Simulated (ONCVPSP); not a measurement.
# An ONCV potential for fluorine, from input to tests

Task: generate the file, and judge it by its errors in other configurations, its logarithmic derivatives, its ghosts and its cutoff.

Program: ONCVPSP 4.0.1.1 (patched build). Reference atom: PBE, scalar-relativistic, spherical and spin-unpolarised. All values are calculated.

**1. Starting point**

Typed settings, in words:

- element: fluorine (F, Z = 9)
- type: optimised norm-conserving Vanderbilt (ONCV)
- frozen core: [He]
- valence charge: 7
- reference configuration: 2s2 2p5
- partial waves: 2s: rc 0.60 bohr, ncon 5, nbas 9, qcut 10 1/bohr, local; 2p: rc 1.55 bohr, ncon 4, nbas 8, qcut 9.8 1/bohr, 2 projectors, debl 1.4 Ha; d scattering state at 0.36 Ha: rc 1.55 bohr, ncon 4, nbas 9, qcut 6.7 1/bohr, 1 projector
- local potential: the s channel
- core correction: polynomial model core, fcfact 0.6

The outer shells as boxes (Hund's rule for the drawing; the calculation is spin-unpolarised):

```
[He] core
2s [↑↓]
2p [↑↓][↑↓][↑ ]
```

The nodes and maxima of the atom's own shells, from an earlier all-electron run, set the scale for the radii.

All-electron outer shells of the reference configuration (PBE, scalar-relativistic, ld1.x):

```
shell  level (eV)  outermost node (bohr)  outermost maximum (bohr)
   1s     -663.37                      –                      0.11
   2s      -29.90                   0.24                      0.76
   2p      -11.11                      –                      0.71
```

**2. The generation run**

The input, F.dat:

```
# ATOM AND REFERENCE CONFIGURATION
# atsym  z   nc   nv     iexc    psfile
  F 9.00    1    2        4      upf
#
#   n    l    f
    1    0    2.00
    2    0    2.00
    2    1    5.00
#
# PSEUDOPOTENTIAL AND OPTIMIZATION
# lmax
    2
#
#   l,   rc,      ep,       ncon, nbas, qcut
    0    0.60    0.00    5    9   10.00
    1    1.55    0.00    4    8    9.80
    2    1.55    0.36    4    9    6.70
#
# LOCAL POTENTIAL
# lloc, lpopt,  rc(5),   dvloc0
    0    5    0.60    0.00
#
# VANDERBILT-KLEINMAN-BYLANDER PROJECTORs
# l, nproj, debl
    0    0    1.90
    1    2    1.40
    2    1    3.70
#
# MODEL CORE CHARGE
# icmod, fcfact, rcfact
    1    0.60    0.00
#
# LOG DERIVATIVE ANALYSIS
# epsh1, epsh2, depsh
   -3.00    5.00    0.02
#
# OUTPUT GRID
# rlmax, drl
    6.00    0.01
#
# TEST CONFIGURATIONS
# ncnf
    4
# nvcnf
#   n    l    f
    2
    2    0    2.00
    2    1    4.00
#
    2
    2    0    2.00
    2    1    3.00
#
    2
    2    0    2.00
    2    1    2.00
#
    2
    2    0    2.00
    2    1    1.00
#
```

Command:

```bash
$ oncvpsp.x < F.dat > F.out
```

Output in F.out (without the consistency checks and plot data):

```text
ONCVPSP  (Optimized Norm-Conservinng Vanderbilt PSeudopotential)
scalar-relativistic version 4.0.1.1, modified

#   n    l    f        energy (Ha)
    1    0    2.00    -2.4378532E+01
    2    0    2.00    -1.0987895E+00
    2    1    5.00    -4.0834358E-01

Reference configufation results
  iterations    20
  all-electron total energy (Ha)   -9.97443626D+01

Begin loop to  construct optimized pseudo wave functions
and semi-local pseudopoentials for all angular momenta

Calculating optimized projector #   1

 for l=   0

    Fraction of norm inside rc  0.175054
    Optimizing pswf for qcut=  10.00 a_B^-1,  ecut=  50.01 Ha
    Residual kinetic energy error=  2.20D-03 Ha

    Energy error per electron        Cutoff
         Ha          eV             Ha
         0.01000     0.27211       37.94
         0.00100     0.02721       93.75
         0.00010     0.00272      551.95
         0.00001     0.00027      652.21

   Wellstate for l =  1  n =  3
     eigenvalue =   0.9917
     asymptotic potential =   1.4917
     half-point radius =  2.6804

Calculating optimized projector #   1

 for l=   1

    Fraction of norm inside rc  0.803034
    Optimizing pswf for qcut=   9.80 a_B^-1,  ecut=  48.00 Ha
    Residual kinetic energy error=  1.86D-07 Ha

    Energy error per electron        Cutoff
         Ha          eV             Ha
         0.01000     0.27211       25.26
         0.00100     0.02721       32.12
         0.00010     0.00272       37.29
         0.00001     0.00027       41.73

Calculating optimized projector #   2

 for l=   1

    Fraction of norm inside rc  0.172608
    Optimizing pswf for qcut=   9.80 a_B^-1,  ecut=  48.00 Ha
    Residual kinetic energy error=  9.54D-07 Ha

    Energy error per electron        Cutoff
         Ha          eV             Ha
         0.01000     0.27211       25.39
         0.00100     0.02721       33.07
         0.00010     0.00272       39.01
         0.00001     0.00027       43.70

   Wellstate for l =  2  n =  3
     eigenvalue =   0.3600
     asymptotic potential =   0.8600
     half-point radius =  6.5235

Calculating optimized projector #   1

 for l=   2

    Fraction of norm inside rc  0.009708
    Optimizing pswf for qcut=   6.69 a_B^-1,  ecut=  22.40 Ha
    Residual kinetic energy error=  8.55D-07 Ha

    Energy error per electron        Cutoff
         Ha          eV             Ha
         0.01000     0.27211        1.20
         0.00100     0.02721        4.80
         0.00010     0.00272       11.02
         0.00001     0.00027       16.91

Construct Vanderbilt / Kleinmman-Bylander projectors

B matrix Hermiticity error, ll=   1
   1   2    8.8309E-05

  Orthonormal projector coefficients -8.8688E+00 -1.0643E+00

Model core correction analysis
  based on d2Exc/dn_idn_j

d2excae - all-electron derivatives

   -5.299894D-02   -4.412083D-02
   -4.432622D-02   -4.133069D-02

d2excps - pseudofunction derivatives with no core correction

   -5.086747D-02   -4.601131D-02
   -4.621567D-02   -4.194168D-02

rms 2nd derivative error    1.736405E-03

Polynomial model core charge

d2excps - pseudofunction derivatives with core correction

   -5.021715D-02   -4.558277D-02
   -4.578719D-02   -4.170717D-02

rms 2nd derivative error    1.742971E-03

Pseudoatom total energy  -23.757336

Diagnostic tests using Vanderbilt-Kleinman-Bylander pseudopotentials
  1 or more projectors used as specified by nproj input data

   l    rcore       rmatch      e in        delta e   norm test  slope test

   0   0.6031116   0.6214234  -1.0987895  -0.0000194   1.0000063   0.9999871

   1   1.5519534   1.5990740  -0.4083436  -0.0000021   1.0000472   1.0000547
   1   1.5519534   1.5990740   0.9916564   0.0000060   1.0001067   1.0001067

   2   1.5519534   1.5990740   0.3600000   0.0000079   1.0000010   1.0000010

 Testing for bound ghosts
   n   l    E NL Schr. Eq   E Basis Diag.   E Cutoff

   2   1       -0.408346       -0.406325    125.60

 Testing for highly-localized positive-energy ghosts
       l    <radius>/rc     E Basis Diag.   E Cutoff

Test configuration 0

   n   l     f        eae           eps        diff
   1   0  2.0000  -24.37853201
   2   0  2.0000   -1.09878951   -1.09880888   -1.94D-05
   2   1  5.0000   -0.40834358   -0.40834564   -2.06D-06

    Total energies and differences
      AE_ref= -9.97443626D+01  AE_tst= -9.97443626D+01  dif=  0.00D+00
      PS_ref= -2.37573365D+01  PS_tst= -2.37573365D+01  dif= -7.46D-14
      PSP excitation error=  7.46D-14

Test configuration 1

   n   l     f        eae           eps        diff
   1   0  2.0000  -25.14104769
   2   0  2.0000   -1.74146106   -1.74137458    8.65D-05
   2   1  4.0000   -1.04032161   -1.03575156    4.57D-03

    Total energies and differences
      AE_ref= -9.97443626D+01  AE_tst= -9.90317940D+01  dif=  7.13D-01
      PS_ref= -2.37573365D+01  PS_tst= -2.30464044D+01  dif=  7.11D-01
      PSP excitation error=  1.64D-03

Test configuration 2

   n   l     f        eae           eps        diff
   1   0  2.0000  -26.10145694
   2   0  2.0000   -2.49865894   -2.49388798    4.77D-03
   2   1  3.0000   -1.80083139   -1.78140395    1.94D-02

    Total energies and differences
      AE_ref= -9.97443626D+01  AE_tst= -9.76211871D+01  dif=  2.12D+00
      PS_ref= -2.37573365D+01  PS_tst= -2.16466098D+01  dif=  2.11D+00
      PSP excitation error=  1.24D-02

Test configuration 3

   n   l     f        eae           eps        diff
   1   0  2.0000  -27.24451375
   2   0  2.0000   -3.35182559   -3.33381158    1.80D-02
   2   1  2.0000   -2.67390524   -2.62288420    5.10D-02

    Total energies and differences
      AE_ref= -9.97443626D+01  AE_tst= -9.53928083D+01  dif=  4.35D+00
      PS_ref= -2.37573365D+01  PS_tst= -1.94516975D+01  dif=  4.31D+00
      PSP excitation error=  4.59D-02

Test configuration 4

   n   l     f        eae           eps        diff
   1   0  2.0000  -28.56075320
   2   0  2.0000   -4.28883443   -4.24462592    4.42D-02
   2   1  1.0000   -3.64869436   -3.54258265    1.06D-01

    Total energies and differences
      AE_ref= -9.97443626D+01  AE_tst= -9.22396581D+01  dif=  7.50D+00
      PS_ref= -2.37573365D+01  PS_tst= -1.63747576D+01  dif=  7.38D+00
      PSP excitation error=  1.22D-01
```

Run time: 3.2 s. Hardware: 1 thread of Neoverse-N1, shared host.

All-electron and pseudo partial waves u(r) = r·R(r), from the program's wave files:

| r (bohr) | 2p AE | 2p PS |
| --- | --- | --- |
| 0.078 | 0.0927 | 0.0325 |
| 0.155 | 0.2670 | 0.1231 |
| 0.232 | 0.4461 | 0.2584 |
| 0.310 | 0.6016 | 0.4211 |
| 0.388 | 0.7225 | 0.5874 |
| 0.465 | 0.8085 | 0.7353 |
| 0.542 | 0.8645 | 0.8524 |
| 0.620 | 0.8956 | 0.9320 |
| 0.698 | 0.9059 | 0.9712 |
| 0.775 | 0.9007 | 0.9755 |
| 0.852 | 0.8842 | 0.9539 |
| 0.930 | 0.8591 | 0.9149 |
| 1.008 | 0.8284 | 0.8674 |
| 1.085 | 0.7944 | 0.8184 |
| 1.162 | 0.7583 | 0.7709 |
| 1.240 | 0.7207 | 0.7261 |
| 1.318 | 0.6829 | 0.6846 |
| 1.395 | 0.6459 | 0.6462 |
| 1.472 | 0.6097 | 0.6097 |
| 1.550 | 0.5742 | 0.5742 |
| 1.628 | 0.5401 | 0.5400 |
| 1.705 | 0.5078 | 0.5077 |
| 1.782 | 0.4769 | 0.4769 |
| 1.860 | 0.4473 | 0.4473 |
| 1.938 | 0.4192 | 0.4192 |
| 2.015 | 0.3930 | 0.3930 |

Densities times 4π (e/bohr³); a dash where the program caps the true core:

| r (bohr) | pseudo valence | true core | model core |
| --- | --- | --- | --- |
| 0.078 | 2.993 | – | 150.1 |
| 0.232 | 9.388 | 93.09 | 68.65 |
| 0.388 | 16.12 | 6.862 | 6.862 |
| 0.542 | 17.65 | 0.558 | 0.558 |
| 0.698 | 13.91 | 0.04607 | 0.04607 |
| 0.852 | 9.084 | 0.004046 | 0.004046 |
| 1.008 | 5.417 | 0.0003555 | 0.0003555 |
| 1.162 | 3.212 | 3.311e-05 | 3.311e-05 |
| 1.318 | 1.93 | 3.061e-06 | 3.061e-06 |
| 1.472 | 1.191 | 3e-07 | 3e-07 |
| 1.628 | 0.739 | 0 | 0 |
| 1.782 | 0.4661 | 0 | 0 |
| 1.938 | 0.2953 | 0 | 0 |

**3. Transferability, from the output's test configurations**

The tests as a table, with energies relative to 2s2 2p5.

```tsv
valence configuration	charge	ΔE all-electron (eV)	error AE − PS (meV)
2s2 2p4	+1	19.390	+45
2s2 2p3	+2	57.773	+337
2s2 2p2	+3	118.411	+1249
2s2 2p1	+4	204.210	+3320
```

**4. Does it scatter like the atom?**

Taken from the files of the generation run. The phase is arctan(r·R′/R) of the radial function R, unwrapped, with energies in Ha. A pole is an energy at which the radial function vanishes at the test radius. The pseudo phase is shifted by a multiple of π to meet the all-electron one at the reference energy. Levels narrower than the energy grid can be missing from the poles. The last column is the largest difference on the grid between −0.5 and +0.5 Ha.

| channel | radius (bohr) | reference (Ha) | poles AE | poles PS | window around the reference with phases within 0.05 rad (Ha) | largest difference near zero (rad) |
| --- | --- | --- | --- | --- | --- | --- |
| s | 0.61 | -1.10 | none | none | the whole range | 0.002 |
| p | 1.57 | -0.41 | 0.12 | 0.12 | the whole range | 0.000 |
| d | 1.57 | 0.36 | 4.42 | 4.52 | the whole range | 0.000 |

Phases (rad) along the scan:

| E (Ha) | s AE | s PS | d AE | d PS |
| --- | --- | --- | --- | --- |
| -2.98 | 0.001 | -0.003 | 1.276 | 1.276 |
| -2.54 | -0.093 | -0.096 | 1.254 | 1.254 |
| -2.10 | -0.189 | -0.190 | 1.226 | 1.226 |
| -1.66 | -0.283 | -0.284 | 1.190 | 1.190 |
| -1.22 | -0.376 | -0.376 | 1.143 | 1.143 |
| -0.78 | -0.464 | -0.464 | 1.079 | 1.079 |
| -0.34 | -0.548 | -0.548 | 0.986 | 0.986 |
| 0.10 | -0.626 | -0.627 | 0.839 | 0.839 |
| 0.54 | -0.699 | -0.701 | 0.590 | 0.590 |
| 0.98 | -0.766 | -0.769 | 0.157 | 0.158 |
| 1.42 | -0.827 | -0.832 | -0.419 | -0.417 |
| 1.86 | -0.884 | -0.890 | -0.870 | -0.867 |
| 2.30 | -0.935 | -0.942 | -1.134 | -1.130 |
| 2.74 | -0.982 | -0.991 | -1.291 | -1.286 |
| 3.18 | -1.024 | -1.035 | -1.394 | -1.388 |
| 3.62 | -1.063 | -1.075 | -1.469 | -1.462 |
| 4.06 | -1.099 | -1.112 | -1.528 | -1.519 |
| 4.50 | -1.132 | -1.146 | -1.580 | -1.568 |
| 4.94 | -1.162 | -1.178 | -1.630 | -1.614 |

**5. Convergence and ghost test**

Read off the output, the cutoffs (Ha) at which the residual kinetic energy of the hardest occupied pseudo-wave falls to 1 and 0.1 mHa per electron: 94 Ha and 552 Ha.

The program's own ghost test: no bound ghost flagged; no localised positive-energy state flagged.

Cutoff (Ha) at which the first wave of each channel reaches a given error (Ha per electron):

| error | s | p | d |
| --- | --- | --- | --- |
| 1.0e-02 | 37.9 | 25.3 | 1.2 |
| 3.2e-03 | 46.6 | 28.7 | 2.4 |
| 1.0e-03 | 93.7 | 32.1 | 4.8 |
| 3.2e-04 | 333.4 | 34.9 | 7.8 |
| 1.0e-04 | 551.9 | 37.3 | 11.0 |
| 3.2e-05 | 609.8 | 39.7 | 14.2 |
| 1.0e-05 | 652.2 | 41.7 | 16.9 |

**6. What came out**

| quantity | value |
| --- | --- |
| cutoffs for 1 and 0.1 mHa per electron, occupied waves | 94 Ha and 552 Ha |
| bound ghosts | none found |
| GHOST(+) flags | none at low energy |
| largest test error (AE − PS) | +3320 meV, for 2s2 2p1 |
| largest phase difference near zero energy, channels read | 0.002 rad |
| rms error of d²Exc/dn², without and with the model core | 1.74 and 1.74 mHa |

**Reading.** The worst unpolarised test, 2s2 2p1, is off by 3320 meV on 204.2 eV; by total energies transferability rates as poor. That test lies far up in energy; among those under 40 eV, nearer to bonding, the largest error is 45 meV. It counts as very hard, with 94 Ha needed at the looser tolerance. The tighter tolerance needs 552 Ha, and converged work needs a cutoff nearer that. At the looser tolerance the 2s wave is the slowest; 2p needs 32 Ha. It is free of bound ghosts as far as tested. Near zero energy the phases of the channels with partial waves agree within 0.002 rad.
